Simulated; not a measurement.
# Be2Sn: how the settings move a single-point run, part 2 of 2

Aim: see which settings change the result for Be2Sn, by how much, and at what cost. The cell is built on a prototype (antifluorite) and needn't be the phase found in nature.

Reference level DFT, PBE, plane waves, PAW.

**7. Changing settings: mp_grid.grid [8, 8, 1]**

input.yaml

```yaml
crystal:
  lattice:
    - [0.0, 2.9015655568, 2.9015655568]
    - [2.9015655568, 0.0, 2.9015655568]
    - [2.9015655568, 2.9015655568, 0.0]
  atoms:
    - { symbol: Sn, position: [0.0, 0.0, 0.0] }
    - { symbol: Be, position: [0.25, 0.25, 0.25] }
    - { symbol: Be, position: [0.75, 0.75, 0.75] }
kpoints:
  mp_grid: { grid: [8, 8, 1] }
hamiltonian:
  xc: pbe
scf:
  occupations: { method: fermi_dirac, width: 0.02 }
  n_extra_bands: 4
output:
  forces: true
  stress: true
  eigenvalues: true
```

Launch:

```
$ dft run input.yaml --threads 4 --pin off --max-ram 3686MiB --backend cpu --events-out ev --progress --plain --runs-dir out
```

The log of the run (excerpt; [...] marks lines left out):

```text
Warning: crystal.symmetry: narrowed to the stabiliser of the k-point mesh — unitary ops 48 → 8; excluded 40 operations that carry a point of the 8×8×1 mesh (shift [0, 0, 0]) off the mesh (the run samples exactly the mesh kpoints.mp_grid names, as under crystal.symmetry.detect: false, and [...]
Warning: RAYON_NUM_THREADS=4 ignored (pool sized by the plan → 4); use --threads N
scf.n_extra_bands = 4 over 9 filled bands (N_el = 18.0): the run solves 13 bands
[...]
Pseudopotentials: kind: paw
Pseudopotential: Sn, paw, valence charge 14, recommended cutoff 420 eV (normal), Sn.paw
Pseudopotential: Be, paw, valence charge 2, recommended cutoff 420 eV (normal), Be.paw
Functional definition: PBE
[...]
Crystal: 3 atoms, lattice volume = 48.857 Å³
Basis set: ecut = 420 eV, 941 PW (Γ), exchange–correlation on 60×60×60 points (8 copies of the dense FFT grid, shifted against one another)
Bands: 13, of which v1, the nominal top of the filled ones, is band 9 counted from 1 (8 counted from 0)
Symmetry: 8 space group operations
k-points: 21 of 64
[...]
SCF iter   1: F=—  HF=-6204.998497 eV  |F-HF|=—  |Δ(HF+E_count)|=         —  Δρ=1.49e-2  dr2=1.51e-1  ethr=1.77e-3  ⟨swp⟩=6.1  Hψ=1665  notcnv=0
[...]
SCF iter   6: F=-6204.970324 eV  HF=-6204.970324 eV  |F-HF|=5.41e-8  |Δ(HF+E_count)|=   1.61e-6  Δρ=1.65e-5  dr2=8.05e-8  ethr=5.56e-10  ⟨swp⟩=5.0  Hψ=1492  notcnv=0
[...]
SCF converged after 6 iterations
Free energy (F): -6204.970324 eV
[...]
E sigma→0 (E₀):  -6204.968829 eV
Entropy (-TS):   -0.002991 eV (-0.997 meV/atom)
Fermi energy:    8.780892 eV
[...]
--- Forces (eV/Å), atoms counted from 1 ---
  atom   1  Sn    -0.00000000    -0.00000000     0.00000000
  atom   2  Be     0.00000000    -0.00000000     0.46783027
  atom   3  Be     0.00000000    -0.00000000    -0.46783027
[...]
--- Stress (GPa, compression-positive) ---
        6.222031       7.015785       0.000000
        7.015785       6.222031       0.000000
       -0.000000       0.000000      10.491927
  P = ⅓ Tr σ = 7.6453 GPa (76.453 kbar)
--- Band table (eV; the first three rows and the last of 21) ---
  k-point 0: bands = ["-12.7918", "-12.7602", "-12.7385", "-12.6958", "-12.6623", "-2.4357", "9.5433", "9.5940", "9.5978", "9.7059", "9.8438", "9.8756", "12.4912"]
[...]
```

Wall time 0.39 s (4 threads of Intel Xeon 6975P-C (Granite Rapids), shared host); peak memory 0.42 GiB.

Changing the k-point mesh moves the energy by +1.03 eV/atom, and the pressure goes from 0.3 to 7.6 GPa and the largest force goes from 0.00 to 0.47 eV/Å. The energy is not variational in the mesh, so the sign tells nothing.

**8. A run with other settings**

input.yaml

```yaml
crystal:
  lattice:
    - [0.0, 2.9015655568, 2.9015655568]
    - [2.9015655568, 0.0, 2.9015655568]
    - [2.9015655568, 2.9015655568, 0.0]
  atoms:
    - { symbol: Sn, position: [0.0, 0.0, 0.0] }
    - { symbol: Be, position: [0.25, 0.25, 0.25] }
    - { symbol: Be, position: [0.75, 0.75, 0.75] }
kpoints:
  mp_grid: { grid: [6, 6, 6] }
hamiltonian:
  xc: pbe
scf:
  occupations: { method: fermi_dirac, width: 0.02 }
  n_extra_bands: 4
  convergence: { dr2_threshold: 0.0001 }
  max_iter: 55
output:
  forces: true
  stress: true
  eigenvalues: true
```

Launch:

```
$ dft run input.yaml --threads 4 --pin off --max-ram 3686MiB --backend cpu --events-out ev --progress --plain --runs-dir out
```

The log of the run (excerpt; [...] marks lines left out):

```text
Warning: scf.convergence.dr2_threshold = 1e-4 eV is looser than this run's default, which is 1e-7 eV or tighter. The error in the forces grows as the threshold's square root, so leave the key out unless less accurate forces are enough
Warning: output.stress: scf.convergence.dr2_threshold = 1e-4 eV is looser than the 3e-10 eV advised for a printed stress (1e-10 eV for each atom of the cell: 3). What an SCF threshold leaves in a stress goes as its square root, and in the free energy as the threshold itself, and one [...]
Warning: RAYON_NUM_THREADS=4 ignored (pool sized by the plan → 4); use --threads N
scf.n_extra_bands = 4 over 9 filled bands (N_el = 18.0): the run solves 13 bands
[...]
Pseudopotentials: kind: paw
Pseudopotential: Sn, paw, valence charge 14, recommended cutoff 420 eV (normal), Sn.paw
Pseudopotential: Be, paw, valence charge 2, recommended cutoff 420 eV (normal), Be.paw
Functional definition: PBE
[...]
Crystal: 3 atoms, lattice volume = 48.857 Å³
Basis set: ecut = 420 eV, 941 PW (Γ), exchange–correlation on 60×60×60 points (8 copies of the dense FFT grid, shifted against one another)
Bands: 13, of which v1, the nominal top of the filled ones, is band 9 counted from 1 (8 counted from 0)
Symmetry: 48 space group operations
Space group: Fm-3m (ITA 225), of the structure as read, at distance tolerance 3.7e-5 Å
k-points: 16 of 216
[...]
SCF iter   1: F=—  HF=-6208.048733 eV  |F-HF|=—  |Δ(HF+E_count)|=         —  Δρ=2.13e-3  dr2=2.94e-3  ethr=1.77e-3  ⟨swp⟩=6.0  Hψ=1272  notcnv=0
[...]
SCF iter   6: F=-6208.048421 eV  HF=-6208.048421 eV  |F-HF|=2.78e-9  |Δ(HF+E_count)|=   8.85e-8  Δρ=2.74e-6  dr2=3.59e-9  ethr=2.28e-9  ⟨swp⟩=1.6  Hψ=711  notcnv=0
[...]
SCF converged after 6 iterations
Free energy (F): -6208.048421 eV
[...]
E sigma→0 (E₀):  -6208.047134 eV
Entropy (-TS):   -0.002575 eV (-0.858 meV/atom)
Fermi energy:    8.531965 eV
[...]
--- Forces (eV/Å), atoms counted from 1 ---
  atom   1  Sn    -0.00000000     0.00000000    -0.00000000
  atom   2  Be    -0.00000000    -0.00000000     0.00000000
  atom   3  Be    -0.00000000     0.00000000    -0.00000000
[...]
--- Stress (GPa, compression-positive) ---
        0.286450      -0.000000      -0.000000
        0.000000       0.286450       0.000000
       -0.000000      -0.000000       0.286450
  P = ⅓ Tr σ = 0.2864 GPa (2.864 kbar)
--- Band table (eV; the first three rows and the last of 16) ---
  k-point 0: bands = ["-12.8402", "-12.8402", "-12.8402", "-12.7527", "-12.7527", "-2.4726", "9.5309", "9.5309", "9.5309", "9.7757", "9.7757", "9.7757", "12.4458"]
[...]
```

It took 0.44 s on 4 threads of Intel Xeon 6975P-C (Granite Rapids), shared host; peak memory 0.39 GiB.

**9. Checking the result**

This run ends as converged, with warnings (force scf threshold loose, stress scf threshold loose). Its log warns: «scf.convergence.dr2_threshold = 1e-4 eV is looser than this run's default, which is 1e-7 eV or tighter. The error in the forces grows as the threshold's square root ...»

The threshold asked is loose, but the program put off the close and ended at dr2 = 3.6e-9, so little accuracy was lost here.

The way back: delete scf.convergence.dr2_threshold (the default then holds).

Energy and cycle count are those of the reference, so the change (convergence setting) left the result and the number of cycles as they were.

**10. Changed: ecutwfc 300**

input.yaml

```yaml
crystal:
  lattice:
    - [0.0, 2.9015655568, 2.9015655568]
    - [2.9015655568, 0.0, 2.9015655568]
    - [2.9015655568, 2.9015655568, 0.0]
  atoms:
    - { symbol: Sn, position: [0.0, 0.0, 0.0] }
    - { symbol: Be, position: [0.25, 0.25, 0.25] }
    - { symbol: Be, position: [0.75, 0.75, 0.75] }
kpoints:
  mp_grid: { grid: [6, 6, 6] }
hamiltonian:
  xc: pbe
scf:
  occupations: { method: fermi_dirac, width: 0.02 }
  n_extra_bands: 4
output:
  forces: true
  stress: true
  eigenvalues: true
basis:
  ecutwfc: 300
```

Launch:

```
$ dft run input.yaml --threads 4 --pin off --max-ram 3686MiB --backend cpu --events-out ev --progress --plain --runs-dir out
```

The log of the run (excerpt; [...] marks lines left out):

```text
Warning: basis.ecutwfc = 300 eV is below the records' recommended 420 eV, and the density's cutoff is lower with it unless basis.ecutrho_ratio is high enough to keep the records' density cutoff: compare with a run at a higher cutoff
Warning: RAYON_NUM_THREADS=4 ignored (pool sized by the plan → 4); use --threads N
scf.n_extra_bands = 4 over 9 filled bands (N_el = 18.0): the run solves 13 bands
[...]
Pseudopotentials: kind: paw
Pseudopotential: Sn, paw, valence charge 14, recommended cutoff 420 eV (normal), Sn.paw
Pseudopotential: Be, paw, valence charge 2, recommended cutoff 420 eV (normal), Be.paw
Functional definition: PBE
[...]
Crystal: 3 atoms, lattice volume = 48.857 Å³
Basis set: ecut = 300 eV, 561 PW (Γ), exchange–correlation on 48×48×48 points (8 copies of the dense FFT grid, shifted against one another)
Bands: 13, of which v1, the nominal top of the filled ones, is band 9 counted from 1 (8 counted from 0)
Symmetry: 48 space group operations
Space group: Fm-3m (ITA 225), of the structure as read, at distance tolerance 3.7e-5 Å
k-points: 16 of 216
[...]
SCF iter   1: F=—  HF=-6207.993249 eV  |F-HF|=—  |Δ(HF+E_count)|=         —  Δρ=2.22e-3  dr2=2.96e-3  ethr=1.77e-3  ⟨swp⟩=6.0  Hψ=1259  notcnv=0
[...]
SCF iter   6: F=-6207.992878 eV  HF=-6207.992878 eV  |F-HF|=9.61e-9  |Δ(HF+E_count)|=   4.96e-8  Δρ=5.92e-6  dr2=1.12e-8  ethr=5.56e-10  ⟨swp⟩=3.2  Hψ=837  notcnv=0
[...]
SCF converged after 6 iterations
Free energy (F): -6207.992878 eV
[...]
E sigma→0 (E₀):  -6207.991612 eV
Entropy (-TS):   -0.002532 eV (-0.844 meV/atom)
Fermi energy:    8.536839 eV
[...]
--- Forces (eV/Å), atoms counted from 1 ---
  atom   1  Sn    -0.00000000     0.00000000     0.00000000
  atom   2  Be     0.00000000    -0.00000000    -0.00000000
  atom   3  Be     0.00000000    -0.00000000    -0.00000000
[...]
--- Stress (GPa, compression-positive) ---
        0.363314      -0.000000      -0.000000
       -0.000000       0.363314       0.000000
       -0.000000       0.000000       0.363314
  P = ⅓ Tr σ = 0.3633 GPa (3.633 kbar)
--- Band table (eV; the first three rows and the last of 16) ---
  k-point 0: bands = ["-12.8685", "-12.8685", "-12.8685", "-12.7803", "-12.7803", "-2.4722", "9.5312", "9.5312", "9.5312", "9.7810", "9.7810", "9.7810", "12.4656"]
[...]
```

Wall time 0.36 s (4 threads of Intel Xeon 6975P-C (Granite Rapids), shared host); peak memory 0.4 GiB.

Changing the cutoff moves the energy by +18.5 meV/atom. The lower cutoff gives the higher energy: the smaller basis describes the state less well. The log warns that the cutoff is under what these potentials recommend, so the shift is basis error.

**11. Comparison**

The summary covers parts 1 to 2.

```tsv
run	ending	energy change	pressure (GPa)	gap (eV)	force (eV/Å)	cycles	time
reference	converged	0	0.3	0.00	0.00	6	0.51 s
1: ecutwfc 200	converged	+1.77 eV/atom	0.6	0.00	0.00	7	0.32 s
2: spin_polarized true, initial_magnetization 6.0	converged	0.0 meV/atom	0.3	0.00	0.00	17	0.93 s
3: symmetry.detect false	converged	0.0 meV/atom	0.3	0.00	0.00	6	1.4 s
4: mp_grid.grid [8, 8, 1]	converged	+1.03 eV/atom	7.6	0.00	0.47	6	0.39 s
5: dr2_threshold 0.0001	converged	0.0 meV/atom	0.3	0.00	0.00	6	0.44 s
6: ecutwfc 300	converged	+18.5 meV/atom	0.4	0.00	0.00	6	0.36 s
```

Residual by cycle in the longest SCF loop of each run; runs are numbered as in the table. The quantity is the density residual dr2, in eV.

```tsv
cycle	reference	run 1	run 2	run 3	run 4	run 5	run 6
1	0.00294	0.348	0.594	0.00293	0.151	0.00294	0.00296
2	8.7e-4	0.0247	0.194	8.5e-4	0.0214	8.7e-4	8.4e-4
4	7.9e-6	1.5e-4	0.00324	8.0e-6	3.0e-5	7.9e-6	2.8e-5
5	4.1e-7	1.3e-7	0.00104	3.5e-7	2.6e-6	4.1e-7	9.8e-7
7	-	1.7e-10	1.4e-5	-	-	-	-
8	-	-	6.3e-6	-	-	-	-
10	-	-	9.8e-4	-	-	-	-
11	-	-	5.9e-5	-	-	-	-
13	-	-	3.8e-6	-	-	-	-
14	-	-	1.1e-7	-	-	-	-
16	-	-	2.9e-11	-	-	-	-
17	-	-	2.3e-12	-	-	-	-
```

Of the converged runs whose energies compare with the reference's, «ecutwfc 200» moves the energy most (+1.77 eV/atom). Runs 1 and 6 ran under the cutoff that the potentials recommend, as the log warns, so basis error is mixed into their values, and swamps them where the cutoff is far short.
